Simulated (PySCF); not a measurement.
# C₅H₆F₂: core binding energies at several levels of theory, part 2 of 4

PySCF 2.14.0. Atoms count from 0. The steps go on from the part before.

### 5 Core holes by ΔSCF: PBE0, X2C

Job settings and geometry (Å):

```
{"job": {"kind": "xps", "xc": "PBE0"}, "charge": 0, "multiplicity": 1}
F      0.194219    -1.176322    -2.018268
C      0.973389    -0.357493    -1.234837
C      0.287594    -0.075902     0.051906
C      0.066895     1.219858     0.763806
C     -1.105799     0.406502     0.328170
C     -0.654305    -0.908102     0.818057
F     -0.476047    -1.128912     2.153767
H      1.942872    -0.858775    -1.073102
H      1.157460     0.586250    -1.777492
H      0.311925     1.290473     1.829302
H      0.271414     2.129947     0.187319
H     -1.907424     0.658669    -0.365913
H     -1.050507    -1.801816     0.323809
```

Method: delta-SCF UKS PBE0, pcX-2 on the ionised atom, pcseg-1 elsewhere, spin-free X2C.

Output:

```text
ground state, core basis on atom 0 (F), 159 functions
  cycle   1  E = -393.49077470  |g| = 6.00e-01
  cycle   2  E = -393.43840074  |g| = 8.68e-01
  cycle   3  E = -393.55099959  |g| = 6.04e-02
  cycle   4  E = -393.55150599  |g| = 3.36e-02
  cycle   5  E = -393.55176629  |g| = 5.68e-03
  cycle   6  E = -393.55177344  |g| = 2.15e-03
  cycle   7  E = -393.55177364  |g| = 3.93e-04
  E(ground) = -393.55158346 Eh
hole in F 1s of atom 0
  cycle   1  E = -367.22953718  |g| = 2.59e+00
  cycle   2  E = -367.10661935  |g| = 2.13e+00
  cycle   3  E = -368.04821784  |g| = 4.40e-01
  cycle   4  E = -368.09347626  |g| = 2.73e-01
  cycle   5  E = -368.13009882  |g| = 3.86e-02
  cycle   6  E = -368.13061692  |g| = 2.13e-02
  cycle   7  E = -368.13082159  |g| = 2.47e-03
  cycle   8  E = -368.13082368  |g| = 1.04e-03
  cycle   9  E = -368.13082454  |g| = 2.73e-04
  E(ion) = -368.13083440 Eh   <S^2> = 0.7557   hole on atom = 1.000   binding energy = 691.734 eV
ground state, core basis on atom 1 (C), 159 functions
  cycle   1  E = -393.50288266  |g| = 8.64e-02
  cycle   2  E = -393.50207415  |g| = 9.61e-02
  cycle   3  E = -393.50351453  |g| = 1.72e-02
  cycle   4  E = -393.50355957  |g| = 4.49e-03
  cycle   5  E = -393.50356490  |g| = 3.35e-04
  E(ground) = -393.50385243 Eh
hole in C 1s of atom 1
  cycle   1  E = -382.19076506  |g| = 1.51e+00
  cycle   2  E = -380.80507115  |g| = 2.19e+00
  cycle   3  E = -382.61209551  |g| = 5.15e-01
  cycle   4  E = -382.70528729  |g| = 2.72e-01
  cycle   5  E = -382.73216311  |g| = 6.56e-02
  cycle   6  E = -382.73356120  |g| = 2.14e-02
  cycle   7  E = -382.73375236  |g| = 3.81e-03
  cycle   8  E = -382.73376553  |g| = 2.48e-03
  cycle   9  E = -382.73376891  |g| = 1.28e-03
  cycle  10  E = -382.73377080  |g| = 3.30e-04
  E(ion) = -382.73409032 Eh   <S^2> = 0.7646   hole on atom = 1.000   binding energy = 293.060 eV
ground state, core basis on atom 2 (C), 159 functions
  cycle   1  E = -393.50480551  |g| = 6.16e-02
  cycle   2  E = -393.50477757  |g| = 2.63e-02
  cycle   3  E = -393.50482514  |g| = 2.17e-02
  cycle   4  E = -393.50492060  |g| = 2.54e-03
  cycle   5  E = -393.50492108  |g| = 3.93e-04
  E(ground) = -393.50486113 Eh
hole in C 1s of atom 2
  cycle   1  E = -382.24547320  |g| = 1.54e+00
  cycle   2  E = -381.44839793  |g| = 1.97e+00
  cycle   3  E = -382.75710604  |g| = 3.74e-01
  cycle   4  E = -382.80011361  |g| = 1.89e-01
  cycle   5  E = -382.81208551  |g| = 4.11e-02
  cycle   6  E = -382.81269178  |g| = 9.23e-03
  cycle   7  E = -382.81273329  |g| = 3.00e-03
  cycle   8  E = -382.81274069  |g| = 1.31e-03
  cycle   9  E = -382.81274274  |g| = 6.92e-04
  cycle  10  E = -382.81274332  |g| = 2.55e-04
  E(ion) = -382.81266998 Eh   <S^2> = 0.7658   hole on atom = 1.000   binding energy = 290.949 eV
ground state, core basis on atom 3 (C), 159 functions
  cycle   1  E = -393.50192312  |g| = 6.16e-02
  cycle   2  E = -393.50182050  |g| = 3.19e-02
  cycle   3  E = -393.50191214  |g| = 2.50e-02
  cycle   4  E = -393.50205422  |g| = 2.92e-03
  cycle   5  E = -393.50205509  |g| = 2.30e-04
  E(ground) = -393.50216658 Eh
hole in C 1s of atom 3
  cycle   1  E = -382.24862923  |g| = 1.52e+00
  cycle   2  E = -381.78456436  |g| = 1.69e+00
  cycle   3  E = -382.77113113  |g| = 2.86e-01
  cycle   4  E = -382.80126255  |g| = 9.94e-02
  cycle   5  E = -382.80502498  |g| = 2.92e-02
  cycle   6  E = -382.80531092  |g| = 9.52e-03
  cycle   7  E = -382.80534899  |g| = 2.31e-03
  cycle   8  E = -382.80535426  |g| = 1.36e-03
  cycle   9  E = -382.80535515  |g| = 6.60e-04
  cycle  10  E = -382.80535607  |g| = 1.78e-04
  E(ion) = -382.80551287 Eh   <S^2> = 0.7640   hole on atom = 1.000   binding energy = 291.071 eV
ground state, core basis on atom 4 (C), 159 functions
  cycle   1  E = -393.50358223  |g| = 5.97e-02
  cycle   2  E = -393.50355203  |g| = 2.03e-02
  cycle   3  E = -393.50354798  |g| = 2.08e-02
  cycle   4  E = -393.50364794  |g| = 2.03e-03
  cycle   5  E = -393.50364909  |g| = 2.68e-04
  E(ground) = -393.50364774 Eh
hole in C 1s of atom 4
  cycle   1  E = -382.24931454  |g| = 1.53e+00
  cycle   2  E = -381.55818093  |g| = 1.87e+00
  cycle   3  E = -382.76767759  |g| = 3.47e-01
  cycle   4  E = -382.80667983  |g| = 1.67e-01
  cycle   5  E = -382.81607964  |g| = 4.09e-02
  cycle   6  E = -382.81666330  |g| = 9.62e-03
  cycle   7  E = -382.81670715  |g| = 2.93e-03
  cycle   8  E = -382.81671376  |g| = 1.50e-03
  cycle   9  E = -382.81671527  |g| = 6.63e-04
  cycle  10  E = -382.81671549  |g| = 2.76e-04
  E(ion) = -382.81672239 Eh   <S^2> = 0.7658   hole on atom = 1.000   binding energy = 290.806 eV
ground state, core basis on atom 5 (C), 159 functions
  cycle   1  E = -393.50625423  |g| = 6.23e-02
  cycle   2  E = -393.50618775  |g| = 3.08e-02
  cycle   3  E = -393.50628161  |g| = 2.24e-02
  cycle   4  E = -393.50638640  |g| = 2.07e-03
  cycle   5  E = -393.50638792  |g| = 2.85e-04
  E(ground) = -393.50635871 Eh
hole in C 1s of atom 5
  cycle   1  E = -382.19281144  |g| = 1.52e+00
  cycle   2  E = -381.45157672  |g| = 1.92e+00
  cycle   3  E = -382.69915873  |g| = 3.32e-01
  cycle   4  E = -382.73901978  |g| = 1.13e-01
  cycle   5  E = -382.74459145  |g| = 3.46e-02
  cycle   6  E = -382.74508652  |g| = 1.22e-02
  cycle   7  E = -382.74513900  |g| = 3.06e-03
  cycle   8  E = -382.74514603  |g| = 1.59e-03
  cycle   9  E = -382.74514771  |g| = 7.15e-04
  cycle  10  E = -382.74514816  |g| = 2.68e-04
  E(ion) = -382.74507929 Eh   <S^2> = 0.7651   hole on atom = 1.000   binding energy = 292.829 eV
ground state, core basis on atom 6 (F), 159 functions
  cycle   1  E = -393.55191847  |g| = 1.11e-01
  cycle   2  E = -393.55170198  |g| = 5.28e-02
  cycle   3  E = -393.55176983  |g| = 4.91e-02
  cycle   4  E = -393.55212263  |g| = 1.41e-03
  cycle   5  E = -393.55212281  |g| = 5.25e-04
  cycle   6  E = -393.55212156  |g| = 7.64e-05
  E(ground) = -393.55207853 Eh
hole in F 1s of atom 6
  cycle   1  E = -367.24056553  |g| = 2.60e+00
  cycle   2  E = -367.11559584  |g| = 2.15e+00
  cycle   3  E = -368.04942183  |g| = 4.83e-01
  cycle   4  E = -368.10236471  |g| = 3.11e-01
  cycle   5  E = -368.14759357  |g| = 2.66e-02
  cycle   6  E = -368.14777800  |g| = 1.74e-02
  cycle   7  E = -368.14788123  |g| = 1.92e-03
  cycle   8  E = -368.14788236  |g| = 8.84e-04
  cycle   9  E = -368.14788346  |g| = 3.05e-04
  E(ion) = -368.14757782 Eh   <S^2> = 0.7560   hole on atom = 1.000   binding energy = 691.292 eV
```

Run time: 61 s. Hardware: 1 thread of Arm Neoverse V1, shared host; peak memory 0.72 GiB.

The holes in one table. −ε is the ground-state orbital energy:

```csv
hole,stands for,environment,ΔSCF (eV),−ε (eV),⟨S²⟩
F1s on F0,F0,fluorine on an sp3 carbon,691.73,674.5,0.756
C1s on C1,C1,sp3 CH2 bonded to F,293.06,280.9,0.765
C1s on C2,C2,three-membered-ring carbon,290.95,279.4,0.766
C1s on C3,C3,three-membered-ring carbon,291.07,279.2,0.764
C1s on C4,C4,three-membered-ring carbon,290.81,279.3,0.766
C1s on C5,C5,three-membered-ring carbon bearing a halogen,292.83,280.9,0.765
F1s on F6,F6,fluorine on an sp3 carbon,691.29,674.2,0.756
```

### 6 X-ray photoelectron lines: PBE, X2C

The job, as its differences from that of step 5:

```diff
@@ -1,2 +1,2 @@
-{"job": {"kind": "xps", "xc": "PBE0"}, "charge": 0, "multiplicity": 1}
+{"job": {"kind": "xps", "xc": "PBE"}, "charge": 0, "multiplicity": 1}
 F      0.194219    -1.176322    -2.018268
```

Method: delta-SCF UKS PBE, pcX-2 on the ionised atom, pcseg-1 elsewhere, spin-free X2C.

Output:

```text
ground state, core basis on atom 0 (F), 159 functions
  cycle   1  E = -393.46575562  |g| = 6.28e-01
  cycle   2  E = -393.33011800  |g| = 1.13e+00
  cycle   3  E = -393.53275410  |g| = 1.20e-01
  cycle   4  E = -393.53530582  |g| = 5.33e-02
  cycle   5  E = -393.53592871  |g| = 1.01e-02
  cycle   6  E = -393.53594794  |g| = 5.34e-03
  cycle   7  E = -393.53595223  |g| = 1.03e-03
  cycle   8  E = -393.53595384  |g| = 2.78e-04
  E(ground) = -393.53566632 Eh
hole in F 1s of atom 0
  cycle   1  E = -367.22017868  |g| = 2.61e+00
  cycle   2  E = -365.93651921  |g| = 2.71e+00
  cycle   3  E = -367.64845926  |g| = 9.64e-01
  cycle   4  E = -368.01325761  |g| = 4.98e-01
  cycle   5  E = -368.11062606  |g| = 1.71e-01
  cycle   6  E = -368.12207497  |g| = 8.07e-02
  cycle   7  E = -368.12507372  |g| = 1.08e-02
  cycle   8  E = -368.12512479  |g| = 3.70e-03
  cycle   9  E = -368.12513109  |g| = 1.13e-03
  cycle  10  E = -368.12513111  |g| = 3.10e-04
  E(ion) = -368.12511900 Eh   <S^2> = 0.7547   hole on atom = 1.000   binding energy = 691.456 eV
ground state, core basis on atom 1 (C), 159 functions
  cycle   1  E = -393.48704432  |g| = 9.37e-02
  cycle   2  E = -393.48519540  |g| = 1.21e-01
  cycle   3  E = -393.48745695  |g| = 3.46e-02
  cycle   4  E = -393.48764405  |g| = 1.02e-02
  cycle   5  E = -393.48766810  |g| = 1.06e-03
  cycle   6  E = -393.48766672  |g| = 3.30e-04
  E(ground) = -393.48800751 Eh
hole in C 1s of atom 1
  cycle   1  E = -382.19174886  |g| = 1.52e+00
  cycle   2  E = -378.20844711  |g| = 3.08e+00
  cycle   3  E = -382.27654158  |g| = 1.07e+00
  cycle   4  E = -382.66508961  |g| = 4.55e-01
  cycle   5  E = -382.72475720  |g| = 1.90e-01
  cycle   6  E = -382.73569893  |g| = 7.13e-02
  cycle   7  E = -382.73747879  |g| = 2.06e-02
  cycle   8  E = -382.73766359  |g| = 5.25e-03
  cycle   9  E = -382.73767717  |g| = 1.23e-03
  cycle  10  E = -382.73767768  |g| = 6.55e-04
  cycle  11  E = -382.73767748  |g| = 1.94e-04
  E(ion) = -382.73806442 Eh   <S^2> = 0.7618   hole on atom = 1.000   binding energy = 292.521 eV
ground state, core basis on atom 2 (C), 159 functions
  cycle   1  E = -393.48779749  |g| = 7.71e-02
  cycle   2  E = -393.48748786  |g| = 4.92e-02
  cycle   3  E = -393.48760003  |g| = 4.33e-02
  cycle   4  E = -393.48796092  |g| = 6.24e-03
  cycle   5  E = -393.48796730  |g| = 1.07e-03
  cycle   6  E = -393.48796770  |g| = 3.58e-04
  E(ground) = -393.48789698 Eh
hole in C 1s of atom 2
  cycle   1  E = -382.24263935  |g| = 1.55e+00
  cycle   2  E = -380.50033258  |g| = 2.53e+00
  cycle   3  E = -382.70210409  |g| = 5.29e-01
  cycle   4  E = -382.75627011  |g| = 4.00e-01
  cycle   5  E = -382.80750339  |g| = 8.99e-02
  cycle   6  E = -382.81045131  |g| = 2.44e-02
  cycle   7  E = -382.81073045  |g| = 5.35e-03
  cycle   8  E = -382.81074164  |g| = 2.58e-03
  cycle   9  E = -382.81074413  |g| = 7.07e-04
  cycle  10  E = -382.81074457  |g| = 3.57e-04
  E(ion) = -382.81065984 Eh   <S^2> = 0.7624   hole on atom = 1.000   binding energy = 290.542 eV
ground state, core basis on atom 3 (C), 159 functions
  cycle   1  E = -393.48591143  |g| = 7.53e-02
  cycle   2  E = -393.48558029  |g| = 4.49e-02
  cycle   3  E = -393.48554596  |g| = 4.62e-02
  cycle   4  E = -393.48604220  |g| = 6.37e-03
  cycle   5  E = -393.48604977  |g| = 6.68e-04
  cycle   6  E = -393.48605271  |g| = 2.75e-04
  E(ground) = -393.48618487 Eh
hole in C 1s of atom 3
  cycle   1  E = -382.24761973  |g| = 1.53e+00
  cycle   2  E = -381.01336481  |g| = 2.20e+00
  cycle   3  E = -382.72820549  |g| = 4.29e-01
  cycle   4  E = -382.77190903  |g| = 3.04e-01
  cycle   5  E = -382.80255066  |g| = 8.67e-02
  cycle   6  E = -382.80510629  |g| = 2.78e-02
  cycle   7  E = -382.80546405  |g| = 6.31e-03
  cycle   8  E = -382.80548118  |g| = 3.02e-03
  cycle   9  E = -382.80548559  |g| = 6.19e-04
  cycle  10  E = -382.80548478  |g| = 3.41e-04
  E(ion) = -382.80567605 Eh   <S^2> = 0.7611   hole on atom = 1.000   binding energy = 290.631 eV
ground state, core basis on atom 4 (C), 159 functions
  cycle   1  E = -393.48707911  |g| = 7.40e-02
  cycle   2  E = -393.48690005  |g| = 3.33e-02
  cycle   3  E = -393.48668268  |g| = 4.45e-02
  cycle   4  E = -393.48715628  |g| = 5.15e-03
  cycle   5  E = -393.48716123  |g| = 7.63e-04
  cycle   6  E = -393.48716262  |g| = 2.28e-04
  E(ground) = -393.48715070 Eh
hole in C 1s of atom 4
  cycle   1  E = -382.24679144  |g| = 1.54e+00
  cycle   2  E = -380.68022331  |g| = 2.40e+00
  cycle   3  E = -382.71884296  |g| = 4.89e-01
  cycle   4  E = -382.76761448  |g| = 3.76e-01
  cycle   5  E = -382.81119838  |g| = 9.77e-02
  cycle   6  E = -382.81467342  |g| = 2.46e-02
  cycle   7  E = -382.81494975  |g| = 6.75e-03
  cycle   8  E = -382.81496807  |g| = 2.99e-03
  cycle   9  E = -382.81497244  |g| = 7.49e-04
  cycle  10  E = -382.81497089  |g| = 3.97e-04
  E(ion) = -382.81496798 Eh   <S^2> = 0.7624   hole on atom = 1.000   binding energy = 290.405 eV
ground state, core basis on atom 5 (C), 159 functions
  cycle   1  E = -393.48984076  |g| = 7.70e-02
  cycle   2  E = -393.48949556  |g| = 5.08e-02
  cycle   3  E = -393.48963433  |g| = 4.35e-02
  cycle   4  E = -393.49000256  |g| = 5.26e-03
  cycle   5  E = -393.49000864  |g| = 7.44e-04
  cycle   6  E = -393.49000838  |g| = 2.48e-04
  E(ground) = -393.48999524 Eh
hole in C 1s of atom 5
  cycle   1  E = -382.19432874  |g| = 1.53e+00
  cycle   2  E = -378.35842506  |g| = 3.06e+00
  cycle   3  E = -382.35105799  |g| = 1.00e+00
  cycle   4  E = -382.65189696  |g| = 5.32e-01
  cycle   5  E = -382.73537727  |g| = 1.92e-01
  cycle   6  E = -382.74565546  |g| = 8.44e-02
  cycle   7  E = -382.74820328  |g| = 2.14e-02
  cycle   8  E = -382.74838465  |g| = 5.15e-03
  cycle   9  E = -382.74839626  |g| = 1.65e-03
  cycle  10  E = -382.74839828  |g| = 7.45e-04
  cycle  11  E = -382.74839816  |g| = 2.36e-04
  E(ion) = -382.74833910 Eh   <S^2> = 0.7620   hole on atom = 1.000   binding energy = 292.295 eV
ground state, core basis on atom 6 (F), 159 functions
  cycle   1  E = -393.53568611  |g| = 1.39e-01
  cycle   2  E = -393.53478718  |g| = 8.88e-02
  cycle   3  E = -393.53467445  |g| = 9.35e-02
  cycle   4  E = -393.53597682  |g| = 3.31e-03
  cycle   5  E = -393.53597834  |g| = 1.27e-03
  cycle   6  E = -393.53597961  |g| = 2.20e-04
  E(ground) = -393.53595054 Eh
hole in F 1s of atom 6
  cycle   1  E = -367.23063285  |g| = 2.61e+00
  cycle   2  E = -366.34622913  |g| = 2.64e+00
  cycle   3  E = -367.80507115  |g| = 8.26e-01
  cycle   4  E = -367.99184211  |g| = 5.65e-01
  cycle   5  E = -368.13974087  |g| = 6.36e-02
  cycle   6  E = -368.13993752  |g| = 6.23e-02
  cycle   7  E = -368.14128386  |g| = 6.75e-03
  cycle   8  E = -368.14129739  |g| = 3.29e-03
  cycle   9  E = -368.14130315  |g| = 6.11e-04
  cycle  10  E = -368.14130266  |g| = 2.77e-04
  E(ion) = -368.14092343 Eh   <S^2> = 0.7548   hole on atom = 1.000   binding energy = 691.034 eV
```

It took 33 s on 1 thread of Arm Neoverse V1, shared host; peak memory 0.63 GiB.

Binding energies by hole, beside the orbital energy of the ground state; the difference holds orbital relaxation and, for a density functional, its self-interaction error:

```csv
hole,stands for,environment,ΔSCF (eV),−ε (eV),⟨S²⟩
F1s on F0,F0,fluorine on an sp3 carbon,691.46,660.5,0.755
C1s on C1,C1,sp3 CH2 bonded to F,292.52,271.5,0.762
C1s on C2,C2,three-membered-ring carbon,290.54,270.1,0.762
C1s on C3,C3,three-membered-ring carbon,290.63,269.9,0.761
C1s on C4,C4,three-membered-ring carbon,290.40,270.0,0.762
C1s on C5,C5,three-membered-ring carbon bearing a halogen,292.30,271.5,0.762
F1s on F6,F6,fluorine on an sp3 carbon,691.03,660.2,0.755
```

### 7 X-ray photoelectron lines: HF, X2C

The job, as its differences from that of step 6:

```diff
@@ -1,2 +1,2 @@
-{"job": {"kind": "xps", "xc": "PBE"}, "charge": 0, "multiplicity": 1}
+{"job": {"kind": "xps", "xc": "HF"}, "charge": 0, "multiplicity": 1}
 F      0.194219    -1.176322    -2.018268
```

Method: delta-SCF UKS HF, pcX-2 on the ionised atom, pcseg-1 elsewhere, spin-free X2C.

Output:

```text
ground state, core basis on atom 0 (F), 159 functions
  cycle   1  E = -391.66930635  |g| = 7.64e-01
  cycle   2  E = -391.77941404  |g| = 4.54e-01
  cycle   3  E = -391.81369089  |g| = 7.65e-02
  cycle   4  E = -391.81548437  |g| = 1.97e-02
  cycle   5  E = -391.81560577  |g| = 4.02e-03
  cycle   6  E = -391.81561419  |g| = 1.41e-03
  cycle   7  E = -391.81561515  |g| = 5.12e-04
  cycle   8  E = -391.81561525  |g| = 1.11e-04
  E(ground) = -391.81561525 Eh
hole in F 1s of atom 0
  cycle   1  E = -365.50124807  |g| = 2.56e+00
  cycle   2  E = -366.16757542  |g| = 1.17e+00
  cycle   3  E = -366.39218434  |g| = 8.46e-02
  cycle   4  E = -366.39412060  |g| = 1.98e-02
  cycle   5  E = -366.39435465  |g| = 1.03e-02
  cycle   6  E = -366.39442623  |g| = 3.10e-03
  cycle   7  E = -366.39443445  |g| = 9.63e-04
  cycle   8  E = -366.39443533  |g| = 4.12e-04
  E(ion) = -366.39443533 Eh   <S^2> = 0.7616   hole on atom = 1.000   binding energy = 691.746 eV
ground state, core basis on atom 1 (C), 159 functions
  cycle   1  E = -391.76528794  |g| = 5.60e-02
  cycle   2  E = -391.76559079  |g| = 3.32e-02
  cycle   3  E = -391.76575722  |g| = 2.90e-03
  cycle   4  E = -391.76575961  |g| = 7.16e-04
  cycle   5  E = -391.76575979  |g| = 3.20e-04
  E(ground) = -391.76575979 Eh
hole in C 1s of atom 1
  cycle   1  E = -380.42962139  |g| = 1.49e+00
  cycle   2  E = -380.75263137  |g| = 8.13e-01
  cycle   3  E = -380.96062057  |g| = 1.57e-01
  cycle   4  E = -380.96973212  |g| = 4.68e-02
  cycle   5  E = -380.97083240  |g| = 1.87e-02
  cycle   6  E = -380.97141749  |g| = 1.20e-02
  cycle   7  E = -380.97179458  |g| = 6.36e-03
  cycle   8  E = -380.97190694  |g| = 2.85e-03
  cycle   9  E = -380.97192859  |g| = 1.51e-03
  cycle  10  E = -380.97193444  |g| = 7.61e-04
  cycle  11  E = -380.97193583  |g| = 3.02e-04
  E(ion) = -380.97193583 Eh   <S^2> = 0.7974   hole on atom = 1.000   binding energy = 293.715 eV
ground state, core basis on atom 2 (C), 159 functions
  cycle   1  E = -391.76936549  |g| = 3.46e-02
  cycle   2  E = -391.76955171  |g| = 7.20e-03
  cycle   3  E = -391.76956549  |g| = 3.71e-03
  cycle   4  E = -391.76956884  |g| = 6.90e-04
  cycle   5  E = -391.76956908  |g| = 2.88e-04
  E(ground) = -391.76956908 Eh
hole in C 1s of atom 2
  cycle   1  E = -380.50196339  |g| = 1.52e+00
  cycle   2  E = -380.77064445  |g| = 9.44e-01
  cycle   3  E = -381.06297787  |g| = 1.46e-01
  cycle   4  E = -381.07202849  |g| = 3.66e-02
  cycle   5  E = -381.07287007  |g| = 1.82e-02
  cycle   6  E = -381.07337517  |g| = 1.08e-02
  cycle   7  E = -381.07369381  |g| = 5.19e-03
  cycle   8  E = -381.07377074  |g| = 2.35e-03
  cycle   9  E = -381.07378509  |g| = 9.57e-04
  cycle  10  E = -381.07378777  |g| = 4.74e-04
  E(ion) = -381.07378777 Eh   <S^2> = 0.7979   hole on atom = 1.000   binding energy = 291.047 eV
ground state, core basis on atom 3 (C), 159 functions
  cycle   1  E = -391.76408460  |g| = 3.05e-02
  cycle   2  E = -391.76422130  |g| = 9.03e-03
  cycle   3  E = -391.76423880  |g| = 4.04e-03
  cycle   4  E = -391.76424271  |g| = 5.60e-04
  cycle   5  E = -391.76424284  |g| = 2.44e-04
  E(ground) = -391.76424284 Eh
hole in C 1s of atom 3
  cycle   1  E = -380.49472229  |g| = 1.50e+00
  cycle   2  E = -380.82904110  |g| = 8.14e-01
  cycle   3  E = -381.04615767  |g| = 1.17e-01
  cycle   4  E = -381.05213737  |g| = 2.66e-02
  cycle   5  E = -381.05279435  |g| = 1.63e-02
  cycle   6  E = -381.05325399  |g| = 9.69e-03
  cycle   7  E = -381.05348403  |g| = 4.38e-03
  cycle   8  E = -381.05352749  |g| = 1.60e-03
  cycle   9  E = -381.05353304  |g| = 5.33e-04
  cycle  10  E = -381.05353355  |g| = 2.53e-04
  E(ion) = -381.05353355 Eh   <S^2> = 0.7916   hole on atom = 1.000   binding energy = 291.453 eV
ground state, core basis on atom 4 (C), 159 functions
  cycle   1  E = -391.76703472  |g| = 3.05e-02
  cycle   2  E = -391.76715708  |g| = 5.66e-03
  cycle   3  E = -391.76716510  |g| = 2.88e-03
  cycle   4  E = -391.76716708  |g| = 4.33e-04
  E(ground) = -391.76716708 Eh
hole in C 1s of atom 4
  cycle   1  E = -380.50294481  |g| = 1.51e+00
  cycle   2  E = -380.79443282  |g| = 9.07e-01
  cycle   3  E = -381.06463297  |g| = 1.36e-01
  cycle   4  E = -381.07257098  |g| = 3.34e-02
  cycle   5  E = -381.07335962  |g| = 1.78e-02
  cycle   6  E = -381.07386543  |g| = 1.07e-02
  cycle   7  E = -381.07417287  |g| = 5.07e-03
  cycle   8  E = -381.07424390  |g| = 2.23e-03
  cycle   9  E = -381.07425639  |g| = 9.20e-04
  cycle  10  E = -381.07425864  |g| = 4.74e-04
  E(ion) = -381.07425864 Eh   <S^2> = 0.7977   hole on atom = 1.000   binding energy = 290.969 eV
ground state, core basis on atom 5 (C), 159 functions
  cycle   1  E = -391.76933848  |g| = 3.50e-02
  cycle   2  E = -391.76951881  |g| = 8.25e-03
  cycle   3  E = -391.76953399  |g| = 3.74e-03
  cycle   4  E = -391.76953739  |g| = 5.32e-04
  cycle   5  E = -391.76953756  |g| = 2.08e-04
  E(ground) = -391.76953756 Eh
hole in C 1s of atom 5
  cycle   1  E = -380.43297089  |g| = 1.50e+00
  cycle   2  E = -380.73132625  |g| = 8.79e-01
  cycle   3  E = -380.97610339  |g| = 1.49e-01
  cycle   4  E = -380.98514246  |g| = 4.02e-02
  cycle   5  E = -380.98614228  |g| = 1.96e-02
  cycle   6  E = -380.98674792  |g| = 1.21e-02
  cycle   7  E = -380.98709239  |g| = 6.44e-03
  cycle   8  E = -380.98720242  |g| = 2.81e-03
  cycle   9  E = -380.98722207  |g| = 1.08e-03
  cycle  10  E = -380.98722415  |g| = 5.92e-04
  cycle  11  E = -380.98722484  |g| = 3.23e-04
  E(ion) = -380.98722484 Eh   <S^2> = 0.7977   hole on atom = 1.000   binding energy = 293.402 eV
ground state, core basis on atom 6 (F), 159 functions
  cycle   1  E = -391.81635589  |g| = 3.99e-02
  cycle   2  E = -391.81646939  |g| = 9.88e-03
  cycle   3  E = -391.81648380  |g| = 5.27e-03
  cycle   4  E = -391.81648836  |g| = 7.35e-04
  cycle   5  E = -391.81648866  |g| = 2.14e-04
  E(ground) = -391.81648866 Eh
hole in F 1s of atom 6
  cycle   1  E = -365.51275936  |g| = 2.56e+00
  cycle   2  E = -366.17101234  |g| = 1.19e+00
  cycle   3  E = -366.40844324  |g| = 9.40e-02
  cycle   4  E = -366.41093440  |g| = 2.71e-02
  cycle   5  E = -366.41129983  |g| = 1.19e-02
  cycle   6  E = -366.41140888  |g| = 3.47e-03
  cycle   7  E = -366.41141993  |g| = 1.41e-03
  cycle   8  E = -366.41142176  |g| = 6.58e-04
  cycle   9  E = -366.41142256  |g| = 3.28e-04
  E(ion) = -366.41142256 Eh   <S^2> = 0.7623   hole on atom = 1.000   binding energy = 691.307 eV
```

It took 36 s on 1 thread of Arm Neoverse V1, shared host; peak memory 0.63 GiB.

Binding energies by hole, beside the orbital energy of the ground state; the difference holds orbital relaxation and, for a density functional, its self-interaction error:

```csv
hole,stands for,environment,ΔSCF (eV),−ε (eV),⟨S²⟩
F1s on F0,F0,fluorine on an sp3 carbon,691.75,716.1,0.762
C1s on C1,C1,sp3 CH2 bonded to F,293.71,308.5,0.797
C1s on C2,C2,three-membered-ring carbon,291.05,306.6,0.798
C1s on C3,C3,three-membered-ring carbon,291.45,306.7,0.792
C1s on C4,C4,three-membered-ring carbon,290.97,306.5,0.798
C1s on C5,C5,three-membered-ring carbon bearing a halogen,293.40,308.5,0.798
F1s on F6,F6,fluorine on an sp3 carbon,691.31,715.8,0.762
```

[end of part 2 of 4]
